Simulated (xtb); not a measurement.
# [RuNO3]− ([RuO3N]-): GFN0-xTB

Aim: the vertical singlet–triplet gap of [RuNO3]− ([RuO3N]-) at GFN0-xTB, from 2 runs. 

The calculation is run with xtb 6.7.1.

2 further runs of the same task are left out: 2 set aside as unsound or not needed.

### Step 1. The system as given

[RuNO3]− has 5 atoms, charge -1, and is taken as a singlet. SMILES: `[N]#[Ru-](=[O])(=[O])=[O]`. The shape comes from GFN2-xTB, which is rough for such elements, and wasn't checked as a minimum.

Bond lengths: Ru1–O2 1.660 Å, Ru1–O3 1.660 Å, Ru1–O4 1.660 Å, Ru1–N5 1.646 Å. Angles: O2–Ru1–O3 111.9°, O2–Ru1–O4 111.9°, O2–Ru1–N5 106.8°, O3–Ru1–O4 112.0°, O3–Ru1–N5 106.8°, O4–Ru1–N5 107.0°.

### Step 2. Energy and forces at GFN0-xTB

start.xyz reads:

```xyz
5
[RuO3N]-
Ru     0.018520     0.032870     0.013130
O     -0.008720    -0.050120     1.671290
O      1.565980    -0.021720    -0.584710
O     -0.820770     1.347740    -0.555340
N     -0.755010    -1.308760    -0.544370
```

Started as:

```console
$ xtb start.xyz --gfn 0 --grad --chrg -1 --parallel 1 > run.log 2> xtb.err
```

The log of the run, shortened:

```text
* xtb version 6.7.1
[...]
          :  # basis functions                  26          :
[...]
          :  # electrons                        32          :
[...]
 Zeroth order Hamiltonian       ...        0 min,  0.000 sec ( 14.709%)
[...]
         ::                     SUMMARY                     ::
         :::::::::::::::::::::::::::::::::::::::::::::::::::::
         :: total energy             -17.707555219804 Eh    ::
         :: gradient norm              0.099169424240 Eh/a0 ::
         :: HOMO-LUMO gap              5.273993975063 eV    ::
         ::.................................................::
         :: H0 energy                -16.289570268991 Eh    ::
         :: repulsion energy           0.090765942173 Eh    ::
         :: electrostat energy        -1.507030967267 Eh    ::
         :: -> Gsolv                   0.000000000000 Eh    ::
         ::    -> Gsasa                0.000000000000 Eh    ::
         ::    -> Gshift               0.000000000000 Eh    ::
         :: dispersion energy         -0.001719925720 Eh    ::
         :: short-range corr.         -0.000000000000 Eh    ::
         :: add. restraining           0.000000000000 Eh    ::
         :: total charge              -1.000000000000 e     ::
         :::::::::::::::::::::::::::::::::::::::::::::::::::::
[...]
        16        2.0000           -0.4269656             -11.6183 (HOMO)
        17                         -0.2331499              -6.3443 (LUMO)
[...]
     #   Z          covCN         q      C6AA      α(0)
     1  44 Ru       3.288     0.926   273.277    34.954
     2   8 O        0.809    -0.438    22.391     6.349
     3   8 O        0.809    -0.438    22.395     6.349
     4   8 O        0.809    -0.438    22.400     6.350
     5   7 N        0.862    -0.613    36.702     8.802
[...]
     #   Z sym  total        # sym  WBO       # sym  WBO       # sym  WBO
 ---------------------------------------------------------------------------
     1  44 Ru   6.538 --     5 N    1.775     3 O    1.588     4 O    1.587
                             2 O    1.587
     2   8 O    1.923 --     1 Ru   1.587     5 N    0.117     3 O    0.110
                             4 O    0.110
     3   8 O    1.925 --     1 Ru   1.588     5 N    0.117     2 O    0.110
                             4 O    0.110
     4   8 O    1.924 --     1 Ru   1.587     5 N    0.117     3 O    0.110
                             2 O    0.110
     5   7 N    2.125 --     1 Ru   1.775     3 O    0.117     2 O    0.117
                             4 O    0.117
 ---------------------------------------------------------------------------
[...]
          | TOTAL ENERGY              -17.707555219804 Eh   |
          | GRADIENT NORM               0.099169424240 Eh/α |
          | HOMO-LUMO GAP               5.273993975063 eV   |
           -------------------------------------------------
[...]
```

Standard error:

```text
normal termination of xtb
```

Wall time 0.038 s (1 thread of Intel Xeon Platinum 8259CL at 2.50GHz (Skylake/Cascade Lake), shared host).

### Step 3. The triplet at the same level

struc.tmol reads:

```
$coord
      0.034997727828      0.062115297716      0.024812104016  ru
     -0.016478411807     -0.094713073366      3.158280374826  o
      2.959273316641     -0.041044851427     -1.104941762330  o
     -1.551030511309      2.546859487203     -1.049440506050  o
     -1.426762121354     -2.473197962865     -1.028710210463  n
$end
```

Started as:

```console
$ xtb --grad -c -1 --uhf 2 --gfn0 -- struc.tmol > xtb.out
```

The log of the run, shortened:

```text
* xtb version 6.7.1
[...]
[WARNING] Please study the warnings concerning your input carefully
-1- prog_main_parseArguments: The use of '--gfn0' is discouraged, please use '--gfn 0' next time
########################################################################
[...]
          :  # basis functions                  26          :
[...]
          :  # electrons                        32          :
[...]
 Zeroth order Hamiltonian       ...        0 min,  0.000 sec ( 15.039%)
[...]
         ::                     SUMMARY                     ::
         :::::::::::::::::::::::::::::::::::::::::::::::::::::
         :: total energy             -17.516363719237 Eh    ::
         :: gradient norm              0.138469629051 Eh/a0 ::
         :: HOMO-LUMO gap              0.004487055556 eV    ::
         ::.................................................::
         :: H0 energy                -16.098378768420 Eh    ::
         :: repulsion energy           0.090765942169 Eh    ::
         :: electrostat energy        -1.507030967266 Eh    ::
         :: -> Gsolv                   0.000000000000 Eh    ::
         ::    -> Gsasa                0.000000000000 Eh    ::
         ::    -> Gshift               0.000000000000 Eh    ::
         :: dispersion energy         -0.001719925719 Eh    ::
         :: short-range corr.         -0.000000000000 Eh    ::
         :: add. restraining           0.000000000000 Eh    ::
         :: total charge              -1.000000000000 e     ::
         :::::::::::::::::::::::::::::::::::::::::::::::::::::
[...]
        17        0.5217           -0.2331499              -6.3443 (HOMO)
        18        0.4783           -0.2329850              -6.3398 (LUMO)
[...]
     #   Z          covCN         q      C6AA      α(0)
     1  44 ru       3.288     0.926   273.277    34.954
     2   8 o        0.809    -0.438    22.391     6.349
     3   8 o        0.809    -0.438    22.395     6.349
     4   8 o        0.809    -0.438    22.400     6.350
     5   7 n        0.862    -0.613    36.702     8.802
[...]
          | TOTAL ENERGY              -17.516363719237 Eh   |
          | GRADIENT NORM               0.138469629051 Eh/α |
          | HOMO-LUMO GAP               0.004487055556 eV   |
           -------------------------------------------------
[...]
```

Standard error:

```text
normal termination of xtb
```

Wall time 0.042 s (1 thread of Intel Xeon Platinum 8259CL at 2.50GHz (Skylake/Cascade Lake), shared host).

### Step 4. Summary of results

At GFN0-xTB:

| quantity | value |
| --- | --- |
| singlet: total energy | -17.70756 Eh |
| singlet: HOMO energy | -11.62 eV |
| singlet: LUMO energy | -6.34 eV |
| singlet: HOMO–LUMO gap | 5.27 eV |
| singlet: dispersion energy | -4.52 kJ/mol |
| singlet: largest force on an atom | 3.146 eV/Å |
| singlet: mean polarisability (D4 model) | 62.8 bohr³ |
| triplet: total energy | -17.51636 Eh |
| triplet: HOMO energy (partly filled) | -6.34 eV |
| triplet: LUMO energy | -6.34 eV |
| triplet: dispersion energy | -4.52 kJ/mol |
| triplet: largest force on an atom | 5.538 eV/Å |
| triplet: mean polarisability (D4 model) | 62.8 bohr³ |
| vertical energy of the triplet above the singlet | 5.203 eV |

**Reading.** The method runs without spin polarisation, so open shells lack the exchange term that lowers high spin: such gaps come out too high and can have the wrong sign. The largest force (singlet) is 3.15 eV/Å: the shape isn't a stationary point for this species at this level. At this shape the triplet lies 5.20 eV (120 kcal/mol) above the singlet. For an anion a state so high probably lies above electron detachment.
